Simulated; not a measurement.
# AlBSb2: how the settings move a single-point run

How sensitive is a single-point run of AlBSb2 to its settings? A reference run comes first, then six runs with altered input. The cell is built on a prototype (ordering on zincblende) and needn't be the phase found in nature.

Computed with an electronic-structure code (reference: DFT, PBEsol, plane waves, PAW, unless a step's input says otherwise).

1 further run of the same task is left out (for a known fault of the program).

### Step 1. The structure to begin with

It takes space group P-4m2 (No. 115, tetragonal). Conventional cell: a = 4.006 Å, b = 4.006 Å, c = 5.880 Å, α = 90.00°, β = 90.00°, γ = 90.00°. Around B (site symmetry -4m2) lie 4 Sb at 2.37 Å. Sb (site symmetry 2mm) is surrounded by 2 B at 2.37 Å and 2 Al at 2.61 Å. Around Al (site symmetry -4m2) lie 4 Sb at 2.61 Å.

Structure file:

```
B Sb Al
1.0
     4.00648    0.00000    0.00000
     0.00000    4.00648    0.00000
     0.00000    0.00000    5.88007
B Sb Al
1 2 1
Direct
  0.00000 0.00000 0.00000
  0.00000 0.50000 0.21485
  0.50000 0.00000 0.78515
  0.50000 0.50000 0.50000
```

### Step 2. Baseline

input.yaml

```yaml
crystal:
  lattice:
    - [4.0064825949, 0.0, 0.0]
    - [0.0, 4.0064825949, 0.0]
    - [0.0, 0.0, 5.8800653373]
  atoms:
    - { symbol: B, position: [0.0, 0.0, 0.0] }
    - { symbol: Sb, position: [0.0, 0.5, 0.21484764] }
    - { symbol: Al, position: [0.5, 0.5, 0.5] }
    - { symbol: Sb, position: [0.5, 0.0, 0.78515236] }
kpoints:
  mp_grid: { grid: [4, 4, 4] }
hamiltonian:
  xc: pbesol
scf:
  occupations: { method: fermi_dirac, width: 0.02 }
  n_extra_bands: 5
output:
  forces: true
  stress: true
  eigenvalues: true
```

Launch:

```bash
$ dft run input.yaml --threads 4 --pin off --max-ram 3686MiB --backend cpu --events-out ev --progress --plain --runs-dir out
```

Log, shortened:

```text
Warning: RAYON_NUM_THREADS=4 ignored (pool sized by the plan → 4); use --threads N
scf.n_extra_bands = 5 over 18 filled bands (N_el = 36.0): the run solves 23 bands
[...]
Pseudopotentials: kind: paw
Pseudopotential: B, paw, valence charge 3, recommended cutoff 420 eV (normal), B.paw
Pseudopotential: Sb, paw, valence charge 15, recommended cutoff 420 eV (normal), Sb.paw
Pseudopotential: Al, paw, valence charge 3, recommended cutoff 420 eV (normal), Al.paw
Functional definition: PBEsol
[...]
Crystal: 4 atoms, lattice volume = 94.386 Å³
Basis set: ecut = 420 eV, 1835 PW (Γ), exchange–correlation on 54×54×80 points (8 copies of the dense FFT grid, shifted against one another)
Bands: 23, of which v1, the nominal top of the filled ones, is band 18 counted from 1 (17 counted from 0)
Symmetry: 8 space group operations
Space group: P-4m2 (ITA 115), of the structure as read, at distance tolerance 4.6e-5 Å
k-points: 18 of 64 (time reversal used)
[...]
SCF iter   1: F=—  HF=-13492.043713 eV  |F-HF|=—  |Δ(HF+E_count)|=         —  Δρ=5.96e-3  dr2=7.68e-2  ethr=1.77e-3  ⟨swp⟩=7.2  Hψ=2200  notcnv=0
[...]
SCF iter   7: F=-13492.025024 eV  HF=-13492.025024 eV  |F-HF|=5.66e-9  |Δ(HF+E_count)|=   1.32e-7  Δρ=4.34e-6  dr2=1.32e-8  ethr=2.78e-10  ⟨swp⟩=9.2  Hψ=1875  notcnv=0
[...]
SCF converged after 7 iterations
Free energy (F): -13492.025024 eV
[...]
E sigma→0 (E₀):  -13492.024360 eV
Entropy (-TS):   -0.001328 eV (-0.332 meV/atom)
Fermi energy:    8.166846 eV
[...]
--- Forces (eV/Å), atoms counted from 1 ---
  atom   1  B     -0.00000000     0.00000000     0.00000000
  atom   2  Sb     0.00000000    -0.00000000    -0.20904961
  atom   3  Al    -0.00000000     0.00000000     0.00000000
  atom   4  Sb     0.00000000    -0.00000000     0.20904961
[...]
--- Stress (GPa, compression-positive) ---
       -0.646691       0.000000       0.000000
        0.000000      -0.646691      -0.000000
        0.000000      -0.000000      -1.456553
  P = ⅓ Tr σ = -0.9166 GPa (-9.166 kbar)
--- Band table (eV; the first three rows and the last of 18) ---
  k-point 0: bands = ["-20.8310", "-20.8310", "-20.8260", "-20.8252", "-20.8084", "-20.8084", "-20.7951", "-20.7931", "-20.7802", "-20.7715", "-4.2403", "-1.3832", "1.0946", "4.8708", "4.8708", "7.7886", "8.1286", "8.1652", "8.1652", "8.7505", "10.4135", "10.5635", "10.5635"]
[...]
```

It took 1.2 s on 4 threads of Arm Neoverse V1, shared host; peak memory 0.34 GiB.

### Step 3. Changing settings: occupations.width 0.05

Changes to input.yaml since step 2:

```diff
@@ -15,3 +15,3 @@
 scf:
-  occupations: { method: fermi_dirac, width: 0.02 }
+  occupations: { method: fermi_dirac, width: 0.05 }
   n_extra_bands: 5
```

Launch:

```bash
$ dft run input.yaml --threads 4 --pin off --max-ram 3686MiB --backend cpu --events-out ev --progress --plain --runs-dir out
```

Log, shortened:

```text
Warning: RAYON_NUM_THREADS=4 ignored (pool sized by the plan → 4); use --threads N
scf.n_extra_bands = 5 over 18 filled bands (N_el = 36.0): the run solves 23 bands
[...]
Pseudopotentials: kind: paw
Pseudopotential: B, paw, valence charge 3, recommended cutoff 420 eV (normal), B.paw
Pseudopotential: Sb, paw, valence charge 15, recommended cutoff 420 eV (normal), Sb.paw
Pseudopotential: Al, paw, valence charge 3, recommended cutoff 420 eV (normal), Al.paw
Functional definition: PBEsol
[...]
Crystal: 4 atoms, lattice volume = 94.386 Å³
Basis set: ecut = 420 eV, 1835 PW (Γ), exchange–correlation on 54×54×80 points (8 copies of the dense FFT grid, shifted against one another)
Bands: 23, of which v1, the nominal top of the filled ones, is band 18 counted from 1 (17 counted from 0)
Symmetry: 8 space group operations
Space group: P-4m2 (ITA 115), of the structure as read, at distance tolerance 4.6e-5 Å
[...]
SCF iter   1: F=—  HF=-13492.045981 eV  |F-HF|=—  |Δ(HF+E_count)|=         —  Δρ=5.87e-3  dr2=7.41e-2  ethr=1.77e-3  ⟨swp⟩=6.7  Hψ=2146  notcnv=0
[...]
SCF iter   8: F=-13492.027587 eV  HF=-13492.027587 eV  |F-HF|=3.22e-9  |Δ(HF+E_count)|=   4.45e-9  Δρ=3.59e-6  dr2=1.95e-8  ethr=2.78e-10  ⟨swp⟩=7.0  Hψ=1689  notcnv=0
[...]
SCF converged after 8 iterations
Free energy (F): -13492.027587 eV
[...]
E sigma→0 (E₀):  -13492.025109 eV
Entropy (-TS):   -0.004957 eV (-1.239 meV/atom)
Fermi energy:    8.160216 eV
[...]
--- Forces (eV/Å), atoms counted from 1 ---
  atom   1  B     -0.00000000     0.00000000     0.00000000
  atom   2  Sb     0.00000000    -0.00000000    -0.20545269
  atom   3  Al    -0.00000000     0.00000000     0.00000000
  atom   4  Sb     0.00000000    -0.00000000     0.20545269
[...]
--- Stress (GPa, compression-positive) ---
       -0.649571       0.000000       0.000000
        0.000000      -0.649571      -0.000000
        0.000000      -0.000000      -1.391231
  P = ⅓ Tr σ = -0.8968 GPa (-8.968 kbar)
--- Band table (eV; the first three rows and the last of 18) ---
[... band rows left out ...]
[...]
```

Wall time 1.2 s (4 threads of Arm Neoverse V1, shared host); peak memory 0.34 GiB.

Changing the smearing leaves the energy as it was (-0.2 meV/atom). Cost: 8 SCF cycles against 7.

### Step 4. A run with other settings

Changes to input.yaml since step 2:

```diff
@@ -17,2 +17,4 @@
   n_extra_bands: 5
+  mixing: { beta: 1.0 }
+  max_iter: 100
 output:
```

Launch:

```bash
$ dft run input.yaml --threads 4 --pin off --max-ram 3686MiB --backend cpu --events-out ev --progress --plain --runs-dir out
```

Log, shortened:

```text
Warning: RAYON_NUM_THREADS=4 ignored (pool sized by the plan → 4); use --threads N
scf.n_extra_bands = 5 over 18 filled bands (N_el = 36.0): the run solves 23 bands
[...]
Pseudopotentials: kind: paw
Pseudopotential: B, paw, valence charge 3, recommended cutoff 420 eV (normal), B.paw
Pseudopotential: Sb, paw, valence charge 15, recommended cutoff 420 eV (normal), Sb.paw
Pseudopotential: Al, paw, valence charge 3, recommended cutoff 420 eV (normal), Al.paw
Functional definition: PBEsol
[...]
Crystal: 4 atoms, lattice volume = 94.386 Å³
Basis set: ecut = 420 eV, 1835 PW (Γ), exchange–correlation on 54×54×80 points (8 copies of the dense FFT grid, shifted against one another)
Bands: 23, of which v1, the nominal top of the filled ones, is band 18 counted from 1 (17 counted from 0)
Symmetry: 8 space group operations
Space group: P-4m2 (ITA 115), of the structure as read, at distance tolerance 4.6e-5 Å
[...]
SCF iter   1: F=—  HF=-13492.043713 eV  |F-HF|=—  |Δ(HF+E_count)|=         —  Δρ=5.96e-3  dr2=7.68e-2  ethr=1.77e-3  ⟨swp⟩=7.2  Hψ=2200  notcnv=0
[...]
SCF iter   7: F=-13492.025024 eV  HF=-13492.025024 eV  |F-HF|=5.62e-9  |Δ(HF+E_count)|=   6.55e-8  Δρ=5.62e-6  dr2=6.16e-8  ethr=2.78e-10  ⟨swp⟩=9.4  Hψ=2011  notcnv=0
[...]
SCF converged after 7 iterations
Free energy (F): -13492.025024 eV
[...]
E sigma→0 (E₀):  -13492.024360 eV
Entropy (-TS):   -0.001328 eV (-0.332 meV/atom)
Fermi energy:    8.166818 eV
[...]
--- Forces (eV/Å), atoms counted from 1 ---
  atom   1  B     -0.00000000     0.00000000     0.00000000
  atom   2  Sb     0.00000000    -0.00000000    -0.20906333
  atom   3  Al    -0.00000000     0.00000000     0.00000000
  atom   4  Sb     0.00000000    -0.00000000     0.20906333
[...]
--- Stress (GPa, compression-positive) ---
       -0.646690       0.000000       0.000000
        0.000000      -0.646690      -0.000000
        0.000000      -0.000000      -1.456510
  P = ⅓ Tr σ = -0.9166 GPa (-9.166 kbar)
--- Band table (eV; the first three rows and the last of 18) ---
[... band rows left out ...]
[...]
```

Run time: 1.2 s. Hardware: 4 threads of Arm Neoverse V1, shared host; peak memory 0.34 GiB.

### Step 5. Checking the result

This run ends as converged. Convergence says nothing about whether the input makes sense.

The suspect setting: scf.mixing.beta is 1.0. The risk: mixing too aggressive. Here it converged all the same; such a setting changes the road, not the converged state.

The way back: delete scf.mixing.beta (the default then holds).

Energy and cycle count are those of the reference, so the change (mixing) left the result and the number of cycles as they were.

### Step 6. Changing settings: ecutwfc 200

Changes to input.yaml since step 2:

```diff
@@ -21 +21,3 @@
   eigenvalues: true
+basis:
+  ecutwfc: 200
```

Launch:

```bash
$ dft run input.yaml --threads 4 --pin off --max-ram 3686MiB --backend cpu --events-out ev --progress --plain --runs-dir out
```

Log, shortened:

```text
Warning: basis.ecutwfc = 200 eV is below the records' recommended 420 eV, and the density's cutoff is lower with it unless basis.ecutrho_ratio is high enough to keep the records' density cutoff: compare with a run at a higher cutoff
Warning: RAYON_NUM_THREADS=4 ignored (pool sized by the plan → 4); use --threads N
scf.n_extra_bands = 5 over 18 filled bands (N_el = 36.0): the run solves 23 bands
[...]
Pseudopotentials: kind: paw
Pseudopotential: B, paw, valence charge 3, recommended cutoff 420 eV (normal), B.paw
Pseudopotential: Sb, paw, valence charge 15, recommended cutoff 420 eV (normal), Sb.paw
Pseudopotential: Al, paw, valence charge 3, recommended cutoff 420 eV (normal), Al.paw
Functional definition: PBEsol
[...]
Crystal: 4 atoms, lattice volume = 94.386 Å³
Basis set: ecut = 200 eV, 617 PW (Γ), exchange–correlation on 40×40×60 points (8 copies of the dense FFT grid, shifted against one another)
Bands: 23, of which v1, the nominal top of the filled ones, is band 18 counted from 1 (17 counted from 0)
[...]
Space group: P-4m2 (ITA 115), of the structure as read, at distance tolerance 4.6e-5 Å
k-points: 18 of 64 (time reversal used)
[...]
SCF iter   1: F=—  HF=-13472.349571 eV  |F-HF|=—  |Δ(HF+E_count)|=         —  Δρ=6.44e-2  dr2=1.78e0  ethr=1.77e-3  ⟨swp⟩=6.8  Hψ=2041  notcnv=0
[...]
SCF iter   8: F=-13471.022140 eV  HF=-13471.022140 eV  |F-HF|=1.24e-9  |Δ(HF+E_count)|=   1.07e-7  Δρ=2.39e-6  dr2=4.88e-9  ethr=2.78e-10  ⟨swp⟩=7.7  Hψ=1606  notcnv=0
[...]
SCF converged after 8 iterations
Free energy (F): -13471.022140 eV
[...]
E sigma→0 (E₀):  -13471.021533 eV
Entropy (-TS):   -0.001214 eV (-0.303 meV/atom)
Fermi energy:    8.192972 eV
[...]
--- Forces (eV/Å), atoms counted from 1 ---
  atom   1  B     -0.00000000     0.00000000     0.00000000
  atom   2  Sb     0.00000000    -0.00000000    -1.05776370
  atom   3  Al    -0.00000000     0.00000000     0.00000000
  atom   4  Sb     0.00000000    -0.00000000     1.05776370
[...]
--- Stress (GPa, compression-positive) ---
        0.224188       0.000000       0.000000
        0.000000       0.224188       0.000000
        0.000000       0.000000      -1.798155
  P = ⅓ Tr σ = -0.4499 GPa (-4.499 kbar)
--- Band table (eV; the first three rows and the last of 18) ---
[... band rows left out ...]
[...]
```

Run time: 0.63 s. Hardware: 4 threads of Arm Neoverse V1, shared host; peak memory 0.31 GiB.

Changing the cutoff moves the energy by +5.25 eV/atom, and the pressure goes from -0.9 to -0.4 GPa and the largest force goes from 0.21 to 1.06 eV/Å. The lower cutoff gives the higher energy: the smaller basis describes the state less well. The log warns that the cutoff is under what these potentials recommend, so the shift is basis error. Cost: 8 SCF cycles against 7, 0.63 s against 1.2 s.

### Step 7. Variant: mixing.beta 0.05

Changes to input.yaml since step 2:

```diff
@@ -17,2 +17,4 @@
   n_extra_bands: 5
+  mixing: { beta: 0.05 }
+  max_iter: 80
 output:
```

Launch:

```bash
$ dft run input.yaml --threads 4 --pin off --max-ram 3686MiB --backend cpu --events-out ev --progress --plain --runs-dir out
```

Log, shortened:

```text
Warning: RAYON_NUM_THREADS=4 ignored (pool sized by the plan → 4); use --threads N
scf.n_extra_bands = 5 over 18 filled bands (N_el = 36.0): the run solves 23 bands
[...]
Pseudopotentials: kind: paw
Pseudopotential: B, paw, valence charge 3, recommended cutoff 420 eV (normal), B.paw
Pseudopotential: Sb, paw, valence charge 15, recommended cutoff 420 eV (normal), Sb.paw
Pseudopotential: Al, paw, valence charge 3, recommended cutoff 420 eV (normal), Al.paw
Functional definition: PBEsol
[...]
Crystal: 4 atoms, lattice volume = 94.386 Å³
Basis set: ecut = 420 eV, 1835 PW (Γ), exchange–correlation on 54×54×80 points (8 copies of the dense FFT grid, shifted against one another)
Bands: 23, of which v1, the nominal top of the filled ones, is band 18 counted from 1 (17 counted from 0)
Symmetry: 8 space group operations
Space group: P-4m2 (ITA 115), of the structure as read, at distance tolerance 4.6e-5 Å
[...]
SCF iter   1: F=—  HF=-13492.043713 eV  |F-HF|=—  |Δ(HF+E_count)|=         —  Δρ=5.96e-3  dr2=7.68e-2  ethr=1.77e-3  ⟨swp⟩=7.2  Hψ=2200  notcnv=0
[...]
SCF iter   9: F=-13492.025024 eV  HF=-13492.025024 eV  |F-HF|=1.90e-9  |Δ(HF+E_count)|=   4.88e-8  Δρ=3.46e-6  dr2=1.65e-8  ethr=2.78e-10  ⟨swp⟩=8.9  Hψ=1778  notcnv=0
[...]
SCF converged after 9 iterations
Free energy (F): -13492.025024 eV
[...]
E sigma→0 (E₀):  -13492.024360 eV
Entropy (-TS):   -0.001328 eV (-0.332 meV/atom)
Fermi energy:    8.166828 eV
[...]
--- Forces (eV/Å), atoms counted from 1 ---
  atom   1  B     -0.00000000     0.00000000     0.00000000
  atom   2  Sb     0.00000000    -0.00000000    -0.20905666
  atom   3  Al    -0.00000000     0.00000000     0.00000000
  atom   4  Sb     0.00000000    -0.00000000     0.20905666
[...]
--- Stress (GPa, compression-positive) ---
       -0.646594       0.000000       0.000000
        0.000000      -0.646594      -0.000000
        0.000000      -0.000000      -1.456469
  P = ⅓ Tr σ = -0.9166 GPa (-9.166 kbar)
--- Band table (eV; the first three rows and the last of 18) ---
[... band rows left out ...]
[...]
```

Wall time 1.3 s (4 threads of Arm Neoverse V1, shared host); peak memory 0.34 GiB.

The changed mixing doesn't alter the result here (within 0.5 meV/atom). Cost: 9 SCF cycles against 7.

### Step 8. Changed: occupations.method cold, occupations.width 0.5

Changes to input.yaml since step 2:

```diff
@@ -15,3 +15,3 @@
 scf:
-  occupations: { method: fermi_dirac, width: 0.02 }
+  occupations: { method: cold, width: 0.5 }
   n_extra_bands: 5
```

Launch:

```bash
$ dft run input.yaml --threads 4 --pin off --max-ram 3686MiB --backend cpu --events-out ev --progress --plain --runs-dir out
```

Log, shortened:

```text
Warning: RAYON_NUM_THREADS=4 ignored (pool sized by the plan → 4); use --threads N
scf.n_extra_bands = 5 over 18 filled bands (N_el = 36.0): the run solves 23 bands
[...]
Pseudopotentials: kind: paw
Pseudopotential: B, paw, valence charge 3, recommended cutoff 420 eV (normal), B.paw
Pseudopotential: Sb, paw, valence charge 15, recommended cutoff 420 eV (normal), Sb.paw
Pseudopotential: Al, paw, valence charge 3, recommended cutoff 420 eV (normal), Al.paw
Functional definition: PBEsol
[...]
Crystal: 4 atoms, lattice volume = 94.386 Å³
Basis set: ecut = 420 eV, 1835 PW (Γ), exchange–correlation on 54×54×80 points (8 copies of the dense FFT grid, shifted against one another)
Bands: 23, of which v1, the nominal top of the filled ones, is band 18 counted from 1 (17 counted from 0)
Symmetry: 8 space group operations
Space group: P-4m2 (ITA 115), of the structure as read, at distance tolerance 4.6e-5 Å
[...]
Free energy (F): -13492.010761 eV
[...]
E sigma→0 (E₀):  -13492.024869 eV
Entropy (-TS):   0.042322 eV (10.581 meV/atom)
Fermi energy:    8.080686 eV
Step filling:    the computed levels leave a gap of 0.0000 eV = 0.0 smearing widths at the electron count; against every level under it full and every level over it empty, smearing changes F+E_penalty+E_count by +13.311 meV and its σ→0 estimate by -0.797 meV
[...]
--- Forces (eV/Å), atoms counted from 1 ---
  atom   1  B     -0.00000000     0.00000000     0.00000000
  atom   2  Sb     0.00000000    -0.00000000    -0.18069884
  atom   3  Al    -0.00000000     0.00000000     0.00000000
  atom   4  Sb     0.00000000    -0.00000000     0.18069884
[...]
--- Stress (GPa, compression-positive) ---
       -0.731042       0.000000       0.000000
        0.000000      -0.731042      -0.000000
        0.000000      -0.000000      -1.500928
  P = ⅓ Tr σ = -0.9877 GPa (-9.877 kbar)
--- Band table (eV; the first three rows and the last of 18) ---
[... band rows left out ...]
[...]
```

Wall time 1.2 s (4 threads of Arm Neoverse V1, shared host); peak memory 0.34 GiB.

Changing the smearing moves the energy by -0.1 meV/atom (σ→0 values), and the largest force goes from 0.21 to 0.18 eV/Å. Cost: 8 SCF cycles against 7.

### Step 9. Changed: ecutrho_ratio 12

Changes to input.yaml since step 2:

```diff
@@ -17,2 +17,3 @@
   n_extra_bands: 5
+  max_iter: 83
 output:
@@ -21 +22,3 @@
   eigenvalues: true
+basis:
+  ecutrho_ratio: 12
```

Launch:

```bash
$ dft run input.yaml --threads 4 --pin off --max-ram 3686MiB --backend cpu --events-out ev --progress --plain --runs-dir out
```

Log, shortened:

```text
Warning: RAYON_NUM_THREADS=4 ignored (pool sized by the plan → 4); use --threads N
scf.n_extra_bands = 5 over 18 filled bands (N_el = 36.0): the run solves 23 bands
[...]
Pseudopotentials: kind: paw
Pseudopotential: B, paw, valence charge 3, recommended cutoff 420 eV (normal), B.paw
Pseudopotential: Sb, paw, valence charge 15, recommended cutoff 420 eV (normal), Sb.paw
Pseudopotential: Al, paw, valence charge 3, recommended cutoff 420 eV (normal), Al.paw
Functional definition: PBEsol
[...]
Crystal: 4 atoms, lattice volume = 94.386 Å³
Basis set: ecut = 420 eV, 1835 PW (Γ), exchange–correlation on 96×96×144 points (8 copies of the dense FFT grid, shifted against one another)
Bands: 23, of which v1, the nominal top of the filled ones, is band 18 counted from 1 (17 counted from 0)
Symmetry: 8 space group operations
Space group: P-4m2 (ITA 115), of the structure as read, at distance tolerance 4.6e-5 Å
[...]
SCF iter   1: F=—  HF=-13492.043763 eV  |F-HF|=—  |Δ(HF+E_count)|=         —  Δρ=5.96e-3  dr2=7.68e-2  ethr=1.77e-3  ⟨swp⟩=7.1  Hψ=2196  notcnv=0
[...]
SCF iter   7: F=-13492.025024 eV  HF=-13492.025024 eV  |F-HF|=6.53e-9  |Δ(HF+E_count)|=   1.32e-7  Δρ=4.43e-6  dr2=1.38e-8  ethr=2.78e-10  ⟨swp⟩=9.2  Hψ=1889  notcnv=0
[...]
SCF converged after 7 iterations
Free energy (F): -13492.025024 eV
[...]
E sigma→0 (E₀):  -13492.024360 eV
Entropy (-TS):   -0.001328 eV (-0.332 meV/atom)
Fermi energy:    8.166846 eV
[...]
--- Forces (eV/Å), atoms counted from 1 ---
  atom   1  B     -0.00000000     0.00000000     0.00000000
  atom   2  Sb     0.00000000    -0.00000000    -0.20905000
  atom   3  Al    -0.00000000     0.00000000     0.00000000
  atom   4  Sb     0.00000000    -0.00000000     0.20905000
[...]
--- Stress (GPa, compression-positive) ---
       -0.646691       0.000000       0.000000
        0.000000      -0.646691      -0.000000
        0.000000      -0.000000      -1.456554
  P = ⅓ Tr σ = -0.9166 GPa (-9.166 kbar)
--- Band table (eV; the first three rows and the last of 18) ---
[... band rows left out ...]
[...]
```

Run time: 1.4 s. Hardware: 4 threads of Arm Neoverse V1, shared host; peak memory 0.46 GiB.

Changing the numerical grids hardly moves the energy: 0.0 meV/atom.

### Step 10. Comparison

| run | ending | energy change | pressure (GPa) | gap (eV) | force (eV/Å) | cycles | time |
| --- | --- | --- | --- | --- | --- | --- | --- |
| reference | converged | 0 | -0.9 | 0.00 | 0.21 | 7 | 1.2 s |
| 1: occupations.width 0.05 | converged | -0.2 meV/atom (σ→0) | -0.9 | 0.00 | 0.21 | 8 | 1.2 s |
| 2: mixing.beta 1.0 | converged | 0.0 meV/atom | -0.9 | 0.00 | 0.21 | 7 | 1.2 s |
| 3: ecutwfc 200 | converged | +5.25 eV/atom | -0.4 | 0.00 | 1.06 | 8 | 0.63 s |
| 4: mixing.beta 0.05 | converged | 0.0 meV/atom | -0.9 | 0.00 | 0.21 | 9 | 1.3 s |
| 5: occupations.method cold, occupations.width 0.5 | converged | -0.1 meV/atom (σ→0) | -1.0 | 0.00 | 0.18 | 8 | 1.2 s |
| 6: ecutrho_ratio 12 | converged | 0.0 meV/atom | -0.9 | 0.00 | 0.21 | 7 | 1.4 s |

Residual by cycle in the longest SCF loop of each run; runs are numbered as in the table. The quantity is the density residual dr2, in eV.

| cycle | reference | run 1 | run 2 | run 3 | run 4 | run 5 | run 6 |
| --- | --- | --- | --- | --- | --- | --- | --- |
| 1 | 0.0768 | 0.0741 | 0.0768 | 1.78 | 0.0768 | 0.08 | 0.0768 |
| 2 | 0.0141 | 0.0146 | 0.00616 | 0.242 | 0.0672 | 0.0163 | 0.0141 |
| 3 | 4.5e-4 | 0.00105 | 6.6e-4 | 0.00564 | 0.0153 | 0.00117 | 4.5e-4 |
| 4 | 1.1e-4 | 3.4e-4 | 1.2e-4 | 1.9e-4 | 0.00528 | 3.6e-4 | 1.1e-4 |
| 5 | 6.2e-6 | 2.5e-5 | 1.0e-5 | 3.3e-5 | 2.1e-4 | 2.9e-5 | 6.2e-6 |
| 6 | 2.3e-7 | 1.5e-6 | 8.8e-7 | 3.7e-6 | 5.6e-5 | 1.7e-6 | 2.4e-7 |
| 7 | 1.3e-8 | 1.6e-7 | 6.2e-8 | 2.0e-7 | 9.6e-6 | 1.9e-7 | 1.4e-8 |
| 8 | - | 1.9e-8 | - | 4.9e-9 | 1.1e-7 | 2.2e-8 | - |
| 9 | - | - | - | - | 1.6e-8 | - | - |

What this shows: Run 3 ran under the cutoff that the potentials recommend, as the log warns, so basis error is mixed into its values, and swamps them where the cutoff is far short.
